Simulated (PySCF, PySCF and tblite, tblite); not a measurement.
**C₄H₆F₃NO₂: a path driven as rotation about a bond, and NMR exchange**

Aim: the barrier and rate of rotation about a bond in C₄H₆F₃NO₂ (`CON(C)C(=O)C(F)(F)F`), and what it does to NMR lines.

Computed with tblite 0.8.0 (tight binding) and PySCF 2.14.0 (DFT, with response routines of our own); each step states its level. Atoms count from 0 throughout.

## (1) The starting structure

16 atoms, charge 0, multiplicity 1; geometry from: force field or distance geometry start.

Bonds of the start (Å): C0–H10 1.09, C0–H11 1.10, C0–H12 1.08, C0–O1 1.42, C3–H13 1.09, C3–H14 1.10, C3–H15 1.10, C4–C6 1.53, C4–O5 1.24, C6–F7 1.36, C6–F8 1.37, C6–F9 1.37, N2–C3 1.47, N2–C4 1.39, O1–N2 1.41.

## (2) GFN2-xTB relaxation, start minimum

The job: settings as JSON, then the geometry in Å.

```
{"job": {"xc": "GFN2-xTB", "basis": "xTB", "kind": "relax"}, "charge": 0, "multiplicity": 1}
C     -1.448300    -1.251200     0.663700
O     -0.563200    -0.160300     0.899800
N     -0.212100     0.433900    -0.329000
C     -0.943600     1.692900    -0.504400
C      1.154500     0.441700    -0.584200
O      1.658700     1.296300    -1.332800
C      1.981900    -0.674300     0.057900
F      1.435100    -1.910000    -0.103100
F      3.247600    -0.769700    -0.451900
F      2.136000    -0.506800     1.409700
H     -1.618400    -1.780700     1.605400
H     -2.423400    -0.870200     0.312900
H     -1.044800    -1.946100    -0.056200
H     -0.760500     2.085700    -1.500500
H     -0.591300     2.416200     0.248100
H     -2.015800     1.511600    -0.346700
```

Started as:

```sh
$ OMP_NUM_THREADS=1 python ens_run.py task.json out
```

One launch serves the whole session.

Standard output:

```text
step      E/eV     max force
  0   -1002.04419    2.955
  1   -1002.15692    3.280
  2   -1002.22772    0.764
  3   -1002.24981    0.550
  4   -1002.29226    0.385
  5   -1002.30731    0.379
  6   -1002.32322    0.308
  7   -1002.33230    0.226
  8   -1002.34010    0.184
  9   -1002.34541    0.157
 10   -1002.34939    0.137
 11   -1002.35229    0.119
 12   -1002.35499    0.148
 13   -1002.35782    0.157
 14   -1002.36050    0.132
 15   -1002.36268    0.095
 16   -1002.36458    0.099
 17   -1002.36646    0.102
 18   -1002.36854    0.118
 19   -1002.37068    0.106
 20   -1002.37249    0.093
 21   -1002.37394    0.096
 22   -1002.37525    0.089
 23   -1002.37652    0.079
 24   -1002.37751    0.073
 25   -1002.37805    0.058
 26   -1002.37835    0.051
 27   -1002.37858    0.037
 28   -1002.37876    0.027
 29   -1002.37889    0.025
 30   -1002.37900    0.030
 31   -1002.37914    0.035
 32   -1002.37932    0.035
 33   -1002.37950    0.031
 34   -1002.37962    0.025
 35   -1002.37969    0.021
 36   -1002.37975    0.022
 37   -1002.37985    0.026
 38   -1002.38000    0.038
 39   -1002.38025    0.049
 40   -1002.38067    0.055
 41   -1002.38133    0.077
 42   -1002.38230    0.094
 43   -1002.38352    0.107
 44   -1002.38491    0.095
 45   -1002.38595    0.105
 46   -1002.38618    0.112
 47   -1002.38757    0.073
 48   -1002.38831    0.086
 49   -1002.38950    0.104
 50   -1002.39067    0.101
 51   -1002.39146    0.203
 52   -1002.39363    0.096
 53   -1002.39471    0.071
 54   -1002.39547    0.081
 55   -1002.39593    0.069
 56   -1002.39655    0.069
 57   -1002.39766    0.072
 58   -1002.39823    0.073
 59   -1002.39913    0.100
 60   -1002.39998    0.073
 61   -1002.40063    0.072
 62   -1002.40114    0.035
 63   -1002.40137    0.034
 64   -1002.40158    0.029
 65   -1002.40165    0.018
 66   -1002.40169    0.016
 67   -1002.40172    0.017
 68   -1002.40175    0.014
 69   -1002.40176    0.016
 70   -1002.40178    0.010
 71   -1002.40179    0.010
 72   -1002.40181    0.010
 73   -1002.40183    0.010
 74   -1002.40184    0.009
 75   -1002.40185    0.010
 76   -1002.40187    0.010
 77   -1002.40189    0.009
 78   -1002.40190    0.009
 79   -1002.40191    0.008
 80   -1002.40192    0.006
 81   -1002.40193    0.005
 82   -1002.40193    0.005
 83   -1002.40193    0.003
```

Relaxing gained 0.358 eV and moved the atoms by 0.33 Å on average (rms).

## (3) Relaxed scan, rotation

The job: settings as JSON, then the geometry in Å.

```
{"job": {"xc": "GFN2-xTB", "basis": "xTB", "coordinate": [["t", [5, 4, 2, 1], 0.25], ["t", [5, 4, 2, 3], 0.25], ["t", [6, 4, 2, 1], 0.25], ["t", [6, 4, 2, 3], 0.25]], "kind": "drive"}, "charge": 0, "multiplicity": 1}
C     -1.455668    -1.155876     0.711271
O     -0.454043    -0.192516     1.010797
N     -0.071153     0.573341    -0.082222
C     -0.956388     1.641603    -0.484391
C      1.155134     0.437134    -0.607947
O      1.600692     1.113799    -1.502161
C      1.994022    -0.704370     0.031199
F      1.393058    -1.901308    -0.091334
F      3.178495    -0.804183    -0.565991
F      2.221129    -0.509468     1.335180
H     -1.561105    -1.725290     1.631198
H     -2.405915    -0.676721     0.462764
H     -1.144401    -1.819644    -0.097971
H     -0.394043     2.301286    -1.141255
H     -1.287385     2.185828     0.399895
H     -1.820029     1.245330    -1.020440
```

Standard output:

```text
point  coordinate     E/eV
  0     14.200    -1002.35181
  1     28.300    -1002.20723
  2     42.600    -1001.97425
  3     57.800    -1001.70551
  4     73.300    -1001.46024
  5     88.900    -1001.27961
  6    106.700    -1001.38990
  7    121.800    -1001.73835
  8    136.600    -1001.92104
  9    151.500    -1002.14312
 10    165.700    -1002.24930
 11    180.200    -1002.29316
```

The highest point is number 5, 24.7 kcal/mol above the first.

## (4) Nudged elastic band, leg 1

Changed since step 3:

```diff
@@ -1,2 +1,2 @@
-{"job": {"xc": "GFN2-xTB", "basis": "xTB", "coordinate": [["t", [5, 4, 2, 1], 0.25], ["t", [5, 4, 2, 3], 0.25], ["t", [6, 4, 2, 1], 0.25], ["t", [6, 4, 2, 3], 0.25]], "kind": "drive"}, "charge": 0, "multiplicity": 1}
+{"job": {"xc": "GFN2-xTB", "basis": "xTB", "kind": "neb"}, "charge": 0, "multiplicity": 1}
 C     -1.455668    -1.155876     0.711271
```

Standard output:

```text
image   E - E0 / eV
  0       0.0000
  1       0.3988
  2       1.1771
  3       0.7079
  4       0.3740
  5       0.1668
  6       0.1030
```

The run did not converge, so its numbers are no properties of the molecule.

## (5) Saddle search, leg 1

The job: settings as JSON, then the geometry in Å.

```
{"job": {"xc": "GFN2-xTB", "basis": "xTB", "kind": "saddle"}, "charge": 0, "multiplicity": 1}
C     -1.272667    -0.869724     1.091329
O     -0.457233     0.259287     1.348006
N     -0.034792     1.073307     0.263270
C     -0.938955     1.196591    -0.854121
C      1.328048     0.759768     0.064001
O      2.217279     1.512575     0.307628
C      1.689193    -0.710860    -0.384296
F      0.820176    -1.186350    -1.297898
F      2.891452    -0.728912    -0.954625
F      1.706583    -1.591947     0.624118
H     -1.370623    -1.333820     2.070885
H     -2.259581    -0.576350     0.724436
H     -0.823001    -1.587613     0.402827
H     -0.498511     1.923174    -1.534499
H     -1.877947     1.599004    -0.475986
H     -1.119420     0.261870    -1.395076
```

Standard output:

```text
step      E/eV     max force
  0   -1001.27961   0.2676
  1   -1001.26353   0.1941
  2   -1001.23891   0.2506
  3   -1001.21929   0.3300
  4   -1001.21993   0.3452
  5   -1001.21192   0.4671
  6   -1001.22932   0.1883
  7   -1001.23153   0.1883
  8   -1001.23389   0.0570
  9   -1001.23393   0.1907
 10   -1001.23537   0.0185
 11   -1001.23683   0.0387
 12   -1001.23802   0.0802
 13   -1001.23743   0.0142
 14   -1001.23818   0.0223
 15   -1001.23888   0.0261
 16   -1001.23953   0.0164
 17   -1001.24026   0.0396
 18   -1001.23987   0.0086
 19   -1001.24029   0.0142
 20   -1001.24065   0.0165
 21   -1001.24096   0.0102
 22   -1001.24125   0.0242
 23   -1001.24137   0.0266
 24   -1001.24140   0.0017
lowest wavenumbers (cm-1): -127.2 52.1 99.9 138.1 159.7 199.6
```

Point group C1; 1 imaginary mode, 127i cm⁻¹, carried by O5, C3, O1, C0. Steps downhill from it reached both ends.

## (6) Saddle search, other pyramid

The job: settings as JSON, then the geometry in Å.

```
{"job": {"xc": "GFN2-xTB", "basis": "xTB", "kind": "saddle"}, "charge": 0, "multiplicity": 1}
C     -0.160455     3.382216    -0.386074
O     -0.516772     2.023031    -0.599893
N     -0.088235     1.060996     0.324126
C     -0.576644     1.208708     1.681731
C      1.258572     0.671177     0.157773
O      2.176875     1.339267     0.505403
C      1.594096    -0.726689    -0.512604
F      0.578900    -1.280252    -1.193355
F      2.606222    -0.588544    -1.370548
F      1.966004    -1.616478     0.417718
H     -0.783782     3.921316    -1.096548
H     -0.396723     3.716938     0.626140
H      0.889370     3.583670    -0.612565
H     -0.356635     0.280815     2.205727
H     -1.656841     1.326437     1.614303
H     -0.149381     2.048940     2.238350
```

Standard output:

```text
step      E/eV     max force
  0   -1001.22016   1.0375
  1   -1001.31467   0.4598
  2   -1001.36625   0.2126
  3   -1001.38963   0.2931
  4   -1001.40319   0.2809
  5   -1001.39960   0.4052
  6   -1001.40770   0.1554
  7   -1001.40869   0.2224
  8   -1001.41094   0.0393
  9   -1001.41178   0.1015
 10   -1001.41132   0.0232
 11   -1001.41300   0.0430
 12   -1001.41439   0.1107
 13   -1001.41374   0.0167
 14   -1001.41470   0.0301
 15   -1001.41565   0.0358
 16   -1001.41662   0.0222
 17   -1001.41780   0.0547
 18   -1001.41714   0.0118
 19   -1001.41783   0.0197
 20   -1001.41850   0.0227
 21   -1001.41916   0.0148
 22   -1001.41999   0.0338
 23   -1001.41952   0.0088
 24   -1001.41999   0.0131
 25   -1001.42044   0.0156
 26   -1001.42088   0.0108
 27   -1001.42144   0.0216
 28   -1001.42196   0.0264
 29   -1001.42243   0.0264
 30   -1001.42285   0.0264
 31   -1001.42324   0.0151
 32   -1001.42362   0.0404
 33   -1001.42343   0.0066
 34   -1001.42365   0.0130
 35   -1001.42384   0.0157
 36   -1001.42400   0.0093
 37   -1001.42414   0.0250
 38   -1001.42408   0.0037
lowest wavenumbers (cm-1): -86.7 23.5 118.6 135.0 147.3 187.6
```

Point group C1; 1 imaginary mode, 87i cm⁻¹, carried by O5, C0, C3, O1. Steps downhill from it reached both ends.

## (7) Shieldings, start: B3LYP/pcSseg-1

The job: settings as JSON, then the geometry in Å.

```
{"job": {"kind": "nmr", "xc": "B3LYP", "basis": "pcSseg-1", "pop": false}, "charge": 0, "multiplicity": 1}
C     -1.455668    -1.155876     0.711271
O     -0.454043    -0.192516     1.010797
N     -0.071153     0.573341    -0.082222
C     -0.956388     1.641603    -0.484391
C      1.155134     0.437134    -0.607947
O      1.600692     1.113799    -1.502161
C      1.994022    -0.704370     0.031199
F      1.393058    -1.901308    -0.091334
F      3.178495    -0.804183    -0.565991
F      2.221129    -0.509468     1.335180
H     -1.561105    -1.725290     1.631198
H     -2.405915    -0.676721     0.462764
H     -1.144401    -1.819644    -0.097971
H     -0.394043     2.301286    -1.141255
H     -1.287385     2.185828     0.399895
H     -1.820029     1.245330    -1.020440
```

Standard output:

```text
coarse grid: 14560 points
cycle   1  E = -660.2220983079  dE =  1.797e+00  |g| = 1.372e+00  |ddm| = 3.562e+00
cycle   2  E = -658.8277583527  dE =  1.394e+00  |g| = 3.051e+00  |ddm| = 3.201e+00
cycle   3  E = -660.5138582485  dE = -1.686e+00  |g| = 4.523e-01  |ddm| = 2.657e+00
cycle   4  E = -660.5450245296  dE = -3.117e-02  |g| = 2.087e-01  |ddm| = 4.646e-01
cycle   5  E = -660.5522448645  dE = -7.220e-03  |g| = 4.181e-02  |ddm| = 1.518e-01
cycle   6  E = -660.5525787668  dE = -3.339e-04  |g| = 1.539e-02  |ddm| = 3.601e-02
cycle   7  E = -660.5526237838  dE = -4.502e-05  |g| = 4.155e-03  |ddm| = 1.015e-02
cycle   8  E = -660.5526268363  dE = -3.053e-06  |g| = 1.229e-03  |ddm| = 3.681e-03
final grid: 145288 points
cycle   9  E = -660.6588605531  dE = -4.250e-05  |g| = 9.416e-03  |ddm| = 2.292e-02
cycle  10  E = -660.6588233565  dE =  3.720e-05  |g| = 1.699e-02  |ddm| = 1.627e-02
cycle  11  E = -660.6588754932  dE = -5.214e-05  |g| = 3.313e-03  |ddm| = 1.209e-02
cycle  12  E = -660.6588775173  dE = -2.024e-06  |g| = 3.998e-04  |ddm| = 2.362e-03
cycle  13  E = -660.6588775373  dE = -1.999e-08  |g| = 2.022e-04  |ddm| = 3.904e-04
cycle  14  E = -660.6588775448  dE = -7.566e-09  |g| = 4.119e-05  |ddm| = 1.659e-04
cycle  15  E = -660.6588775451  dE = -2.678e-10  |g| = 1.360e-05  |ddm| = 3.189e-05
converged SCF energy = -660.6588775451

GIAO shielding tensors (ppm)
atom      isotropic    diamagn.    paramagn.     s11        s22        s33       span
  0 C      118.168     245.798    -127.631     78.371     98.488    177.644     99.273
  1 O      185.910     395.118    -209.208     82.320    142.233    333.177    250.857
  2 N       51.952     329.180    -277.228    -10.444     67.395     98.905    109.350
  3 C      150.616     245.258     -94.642    121.975    147.709    182.163     60.188
  4 C       22.154     249.432    -227.277    -62.350     57.970     70.843    133.193
  5 O      -61.637     399.496    -461.133   -358.185   -154.003    327.278    685.463
  6 C       53.582     242.624    -189.042     39.446     47.725     73.575     34.129
  7 F      254.090     476.948    -222.857    171.047    243.873    347.351    176.304
  8 F      259.347     466.023    -206.676    181.052    258.642    338.348    157.296
  9 F      250.783     474.520    -223.738    167.800    243.669    340.879    173.078
 10 H       27.853      29.531      -1.678     24.590     24.960     34.009      9.419
 11 H       27.755      30.600      -2.845     23.546     26.249     33.468      9.922
 12 H       28.189      31.048      -2.859     23.695     28.108     32.766      9.071
 13 H       27.293      29.555      -2.263     22.286     27.421     32.171      9.886
 14 H       29.128      29.389      -0.261     24.688     27.181     35.515     10.826
 15 H       28.697      30.130      -1.432     23.756     27.569     34.767     11.011
```

It took 26 s on 1 thread of Arm Neoverse V2, shared host; peak memory 0.89 GiB.

This run: HOMO -7.50 eV, LUMO -0.60 eV; dipole 4.75 D.

(Part 1 of 3 ends here.)
